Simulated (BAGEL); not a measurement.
# C2N2Se (Se(CN)2): HF/3-21G (density fitting with qzvpp-jkfit)

What is the electronic atomisation energy of C2N2Se (Se(CN)2) at HF/3-21G (density fitting with qzvpp-jkfit)? 

The results are computed with BAGEL 1.2.2.

28 further runs of the same task are left out: 14 that didn't finish, 14 set aside as unsound or not needed.

### 1 The structure to begin with

The species is C2N2Se (5 atoms), meant as a singlet with charge 0. SMILES: `N#C[Se]C#N`. The shape comes from GFN2-xTB, which is rough for such elements, and wasn't checked as a minimum.

Bond lengths: Se1–C2 1.829 Å, C2–N3 1.144 Å, Se1–C4 1.829 Å, C4–N5 1.144 Å. Angles: Se1–C2–N3 178.4°, C2–Se1–C4 92.9°, Se1–C4–N5 178.4°.

### 2 The energy at HF/3-21G (density fitting with qzvpp-jkfit)

Input file hf.json:

```json
{ "bagel" : [

{
  "title" : "molecule",
  "basis" : "3-21g",
  "df_basis" : "qzvpp-jkfit",
  "angstrom" : "true",
  "geometry" : [
    { "atom" : "Se", "xyz" : [    0.015040,    0.026470,   -1.313780 ] },
    { "atom" : "C", "xyz" : [    1.326050,    0.008450,   -0.038300 ] },
    { "atom" : "N", "xyz" : [    2.168880,   -0.002410,    0.735770 ] },
    { "atom" : "C", "xyz" : [   -1.324900,   -0.005500,   -0.069130 ] },
    { "atom" : "N", "xyz" : [   -2.185070,   -0.027000,    0.685440 ] }
  ]
},
{ "title" : "hf" },
{ "title" : "print", "file" : "orbitals.molden", "orbitals" : "true" }

]}
```

On the command line:

```bash
BAGEL_NUM_THREADS=1 BAGEL hf.json > hf.out
```

Standard output:

```text
* using 1 threads per process

  ===============================================================
  ===============================================================

  *** Geometry ***

  { "atom" : "Se", "xyz" : [      0.028421,      0.050021,     -2.482684 ] },
  { "atom" : "C", "xyz" : [      2.505871,      0.015968,     -0.072377 ] },
  { "atom" : "N", "xyz" : [      4.098589,     -0.004554,      1.390404 ] },
  { "atom" : "C", "xyz" : [     -2.503698,     -0.010393,     -0.130637 ] },
  { "atom" : "N", "xyz" : [     -4.129184,     -0.051023,      1.295294 ] },

  Number of auxiliary basis functions:      570

  Since a DF basis is specified, we compute 2- and 3-index integrals:
    o Being stored without compression. Storage requirement is 0.015 GB

  Number of basis functions:       58
  Number of electrons      :       60

    * METHOD: MOLECULE                             0.19

  *** RHF ***

  === Nuclear Repulsion ===
   267.1335800113

      * DIIS with orbital gradients will be used.

  === RHF iteration (3-21g) ===
      0      -2571.69822978          0.03302009           0.07
      1      -2571.70992842          0.03653930           0.06
      2      -2572.02805213          0.00251047           0.06
      3      -2572.03296188          0.00090153           0.06
      4      -2572.03358019          0.00021402           0.06
      5      -2572.03362075          0.00006113           0.06
      6      -2572.03362428          0.00002772           0.05
      7      -2572.03362519          0.00001654           0.06
      8      -2572.03362544          0.00000831           0.06
      9      -2572.03362547          0.00000094           0.06
     10      -2572.03362547          0.00000034           0.06
     11      -2572.03362547          0.00000013           0.06
     12      -2572.03362547          0.00000006           0.06
     13      -2572.03362547          0.00000003           0.06
     14      -2572.03362547          0.00000001           0.06
     15      -2572.03362547          0.00000001           0.06
    * SCF iteration converged.

    * Permanent dipole moment:
           (   -0.016954,    -0.030412,     1.488194) a.u.

    * METHOD: HF                                   1.10

    * METHOD: PRINT                                0.01

  ===============================================================
```

Run time: 1.6 s. Hardware: 1 thread of AMD EPYC 9R14 (Zen 4), shared host; peak memory 0.11 GiB.

### 3 The C atom, same level

Input file input.json:

```json
{ "bagel": [

{
  "title": "molecule",
  "basis": "3-21g",
  "df_basis": "qzvpp-jkfit",
  "angstrom": true,
  "geometry": [
    { "atom": "C", "xyz": [       0.000000,       0.000000,       0.000000 ] }
  ]
},

{ "title": "uhf", "nopen": 2 },

{ "title": "print", "file": "orbitals.molden", "orbitals": true }

]}
```

Run the same way, it converges to -37.48108 Eh (log not shown).

### 4 The N atom

Input file calc.json:

```json
{ "bagel" : [

{
  "title" : "molecule",
  "basis" : "3-21g",
  "df_basis" : "qzvpp-jkfit",
  "angstrom" : true,
  "geometry" : [
    { "atom" : "N", "xyz" : [       0.000000,       0.000000,       0.000000 ] }
  ]
},

{
  "title" : "uhf",
  "nopen" : 3
},

{
  "title" : "print",
  "file" : "orbitals.molden",
  "orbitals" : true
}

]}
```

Run the same way, it converges to -54.10535 Eh (log not shown).

### 5 The Se atom, same level

Input file input.json:

```json
{ "bagel" : [

{
  "title" : "molecule",
  "basis" : "3-21g",
  "df_basis" : "qzvpp-jkfit",
  "angstrom" : true,
  "geometry" : [
    { "atom" : "Se", "xyz" : [       0.000000,       0.000000,       0.000000 ] }
  ]
},

{ "title" : "uhf", "charge" : 0, "nopen" : 2 },

{ "title" : "print", "file" : "orbitals.molden", "orbitals" : true }

]}
```

Run the same way, it converges to -2388.47102 Eh (log not shown).

### 6 Outcome

Level: HF/3-21G (density fitting with qzvpp-jkfit).

| quantity | value |
| --- | --- |
| molecule: total energy | -2572.03363 Eh |
| molecule: dipole moment | 3.78 D |
| molecule: HOMO energy | -10.90 eV |
| molecule: LUMO energy | 2.18 eV |
| molecule: HOMO–LUMO gap | 13.07 eV |
| C atom: total energy | -37.48108 Eh |
| C atom: dipole moment | 0.00 D |
| C atom: ⟨S²⟩ | 2.001 |
| N atom: total energy | -54.10535 Eh |
| N atom: dipole moment | 0.00 D |
| N atom: ⟨S²⟩ | 3.752 |
| Se atom: total energy | -2388.47102 Eh |
| Se atom: dipole moment | 0.00 D |
| Se atom: ⟨S²⟩ | 2.000 |
| electronic atomisation energy | 10.605 eV |

Taking the molecule apart into free atoms costs 10.61 eV (245 kcal/mol), before zero-point energy and without spin-orbit coupling. Hartree–Fock lacks the correlation of the bonding pairs, which as a rule makes this value much too low; in minimal bases other errors can mask that. The basis has no polarisation functions, which makes bonds too weak.
